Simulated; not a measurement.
# TaSiO4: one candidate of a structure search

The task: take a trial cell of TaSiO4 to zero force and stress.

Method: DFT PBE, scalar-relativistic, plane waves, PAW.

1 further run of the same task is left out (set aside as unsound or not needed).

## Step 1: The system as given

The structure is cubic, space group P-43m (No. 215). The conventional cell has a = 4.166 Å, b = 4.166 Å, c = 4.166 Å, α = 90.00°, β = 90.00°, γ = 90.00°. Ta (site symmetry -43m) has 4 O at 1.70 Å as nearest neighbours. Around Si (site symmetry -43m) lie 4 O at 1.91 Å. Around O (site symmetry 3m) lie 1 Ta at 1.70 Å and 1 Si at 1.91 Å.

Coordinates:

```
Ta Si O
1.0
     4.16644    0.00000    0.00000
     0.00000    4.16644    0.00000
     0.00000    0.00000    4.16644
Ta Si O
1 1 4
Direct
  0.00000 0.00000 0.00000
  0.50000 0.50000 0.50000
  0.23586 0.23586 0.23586
  0.76414 0.76414 0.23586
  0.76414 0.23586 0.76414
  0.23586 0.76414 0.76414
```

Recipe of the guess: random cell by space group and Wyckoff sites (P-43m, No. 215). The dimensions are guesses.

## Step 2: A first look at the guess

File input.yaml:

```yaml
crystal:
  lattice:
    - [4.16643837, 0.0, 0.0]
    - [0.0, 4.16643837, 0.0]
    - [0.0, 0.0, 4.16643837]
  atoms:
    - { symbol: Ta, position: [0.0, 0.0, 0.0] }
    - { symbol: Si, position: [0.5, 0.5, 0.5] }
    - { symbol: O, position: [0.23585876, 0.23585876, 0.23585876] }
    - { symbol: O, position: [0.76414124, 0.76414124, 0.23585876] }
    - { symbol: O, position: [0.76414124, 0.23585876, 0.76414124] }
    - { symbol: O, position: [0.23585876, 0.76414124, 0.76414124] }
basis:
  ecutwfc: 420
kpoints:
  mp_grid: { grid: [4, 4, 4] }
hamiltonian:
  xc: pbe
scf:
  occupations: { method: gaussian, width: 0.1 }
  lower_state_search: "off"
output:
  forces: true
  stress: true
  eigenvalues: true
```

On the command line:

```console
$ dft run input.yaml --threads 1 --pin off --max-ram 2048MiB --backend cpu --events-out ev --progress --plain --runs-dir out
```

The program printed:

```text
[... 37 lines left out ...]
SCF 1 converged in 7 iterations: F = -12837.052262 eV  dr2 = 2.33e-9
SCF converged after 7 iterations
Free energy (F): -12837.052262 eV
Harris-Foulkes:  -12837.052262 eV  (|F-HF|=3.25e-9)
Internal energy: -12837.037375 eV  (E = F + TS)
E sigma→0 (E₀):  -12837.044819 eV
Entropy (-TS):   -0.014887 eV (-2.481 meV/atom)
Fermi energy:    10.632399 eV
--- Per-component energies (eV) ---
  E_band       = -246.038185
  E_kinetic    = 1124.348111
  E_local      = -2683.630483  (includes V_loc(G=0)·N_el)
  E_nonlocal   = 239.747656
  E_hartree    = 983.934630
  E_xc         = -570.251632
  E_vxc        = -629.036308  (∫ρ·V_xc dr)
  E_paw        = -9547.361870  (= ΣΔE_a)
  E_vpaw       = -265.345742  (= ΣTr[D̂ρ^β])
  E_aug_tail   = 0.010055  (compensation charges beyond the density's cutoff)
  E_ewald      = -2383.833843
  E_smearing   = -0.014887  (= −TS)
  E_closure    = 0.000000  (closes the sum)
  Σ components = -12837.052262   (vs F -12837.052262, Δ=0.00e0)
--- Forces (eV/Å), atoms counted from 1 ---
  atom   1  Ta    -0.00000000     0.00000000    -0.00000000
  atom   2  Si     0.00000000    -0.00000000     0.00000000
  atom   3  O      5.81247512     5.81247512     5.81247512
  atom   4  O     -5.81247512    -5.81247512     5.81247512
  atom   5  O     -5.81247512     5.81247512    -5.81247512
  atom   6  O      5.81247512    -5.81247512    -5.81247512
  max |Σ_I F_I| component: 1.78e-15 eV/Å
--- Stress (GPa, compression-positive) ---
       41.564304       0.000000       0.000000
        0.000000      41.564304       0.000000
       -0.000000      -0.000000      41.564304
  P = ⅓ Tr σ = 41.5643 GPa (415.643 kbar)
--- Band table (eV; the first three rows and the last of 10) ---
  k-point 0: bands = ["-58.3828", "-25.8425", "-25.8425", "-25.8425", "-11.0215", "-9.1808", "-9.1808", "-9.1808", "0.2325", "2.2100", "2.2100", "2.4610", "2.4610", "2.4610", "5.7124", "5.7124", "5.7124", "6.0572", "6.0572", "6.0572", "10.2645", "12.9968", "12.9968", "12.9968", "13.6046", "13.6046"]
  k-point 1: bands = ["-58.3827", "-25.8536", "-25.8412", "-25.8412", "-10.7716", "-9.4352", "-9.1976", "-9.1976", "0.0469", "2.2033", "2.4514", "2.4718", "2.4718", "3.0942", "5.2059", "5.4415", "5.6201", "5.6201", "6.1666", "6.1666", "10.4125", "12.4227", "12.7169", "12.7169", "14.2015", "14.6704"]
  k-point 2: bands = ["-58.3826", "-25.8648", "-25.8398", "-25.8398", "-10.3171", "-9.8950", "-9.2144", "-9.2144", "-0.1403", "2.4933", "2.4933", "2.6190", "2.7916", "3.5076", "4.6277", "4.6289", "5.4317", "5.4317", "6.3786", "6.3786", "10.8854", "11.6541", "12.4798", "12.4798", "14.8436", "15.3718"]
  k-point 9: bands = ["-58.3821", "-25.8579", "-25.8579", "-25.8579", "-10.0724", "-9.4751", "-9.4751", "-9.4751", "-0.2415", "2.5600", "2.5600", "2.5600", "3.1773", "3.1773", "3.1773", "4.5732", "4.5732", "6.4101", "6.4101", "6.4101", "11.6626", "14.1697", "14.1697", "14.6152", "14.6152", "14.6152"]
```

It took 1.5 s on 1 thread of Intel Xeon Platinum 8488C (Sapphire Rapids), shared host; peak memory 0.36 GiB.

The probe gives pressure 41.6 GPa, largest force 10.07 eV/Å, gap on this mesh none (metal). A cheap, loose relaxation comes first.

## Step 3: Spin check on a coarse mesh

input.yaml: that of step 2 with these lines changed.

```diff
@@ -6,3 +6,3 @@
   atoms:
-    - { symbol: Ta, position: [0.0, 0.0, 0.0] }
+    - { symbol: Ta, position: [0.0, 0.0, 0.0], spin: 1.0 }
     - { symbol: Si, position: [0.5, 0.5, 0.5] }
@@ -25 +25,4 @@
   eigenvalues: true
+  populations: true
+magnetization:
+  spin_polarized: true
```

On the command line:

```console
$ dft run input.yaml --threads 1 --pin off --max-ram 2048MiB --backend cpu --events-out ev --progress --plain --runs-dir out
```

The program printed, shortened:

```text
[...]
SCF converged after 17 iterations
Magnetization: -0.0000 μB (20.5000 up, 20.5000 down)
Absolute magnetization: 0.0000 μB (∫|ρ↑−ρ↓|, with the PAW one-centre terms)
Spin contamination: 0.0000 ħ² per cell (⟨S²⟩ above its minimum at these occupations)
[...]
       -0.000000      -0.000000      41.564327
  P = ⅓ Tr σ = 41.5643 GPa (415.643 kbar)
--- Band table (eV; the first three rows and the last of 20) ---
[... band rows left out ...]
[...]
--- Löwdin populations: 6 sites ---
  site symbol       q [e]    m [muB]
     0     Ta     11.4835    -0.0000
     1     Si      2.7924    -0.0000
     2      O      6.6143    -0.0000
     3      O      6.6143    -0.0000
     4      O      6.6143    -0.0000
     5      O      6.6143    -0.0000
  spilling = 0.006507 (of n_electrons = 41.000000)
```

Wall time 5.8 s (1 thread of Intel Xeon Platinum 8488C (Sapphire Rapids), shared host); peak memory 0.38 GiB.

By site:

| atom | Löwdin electrons |
| --- | --- |
| Ta1 | 11.48 |
| Si2 | 2.79 |
| O3 | 6.61 |
| O4 | 6.61 |
| O5 | 6.61 |
| O6 | 6.61 |

The Löwdin counts miss 0.27 of the 41 electrons, which the atomic orbitals do not span, so they are no charges.

The same cell is solved with trial moments on Ta. The largest site moment that stays is 0.00 μB and the cell's total 0.00 μB. The workflow keeps spin only above 0.25 μB on a site, so the next run goes without spin.

(Part 1 of 3 ends here.)
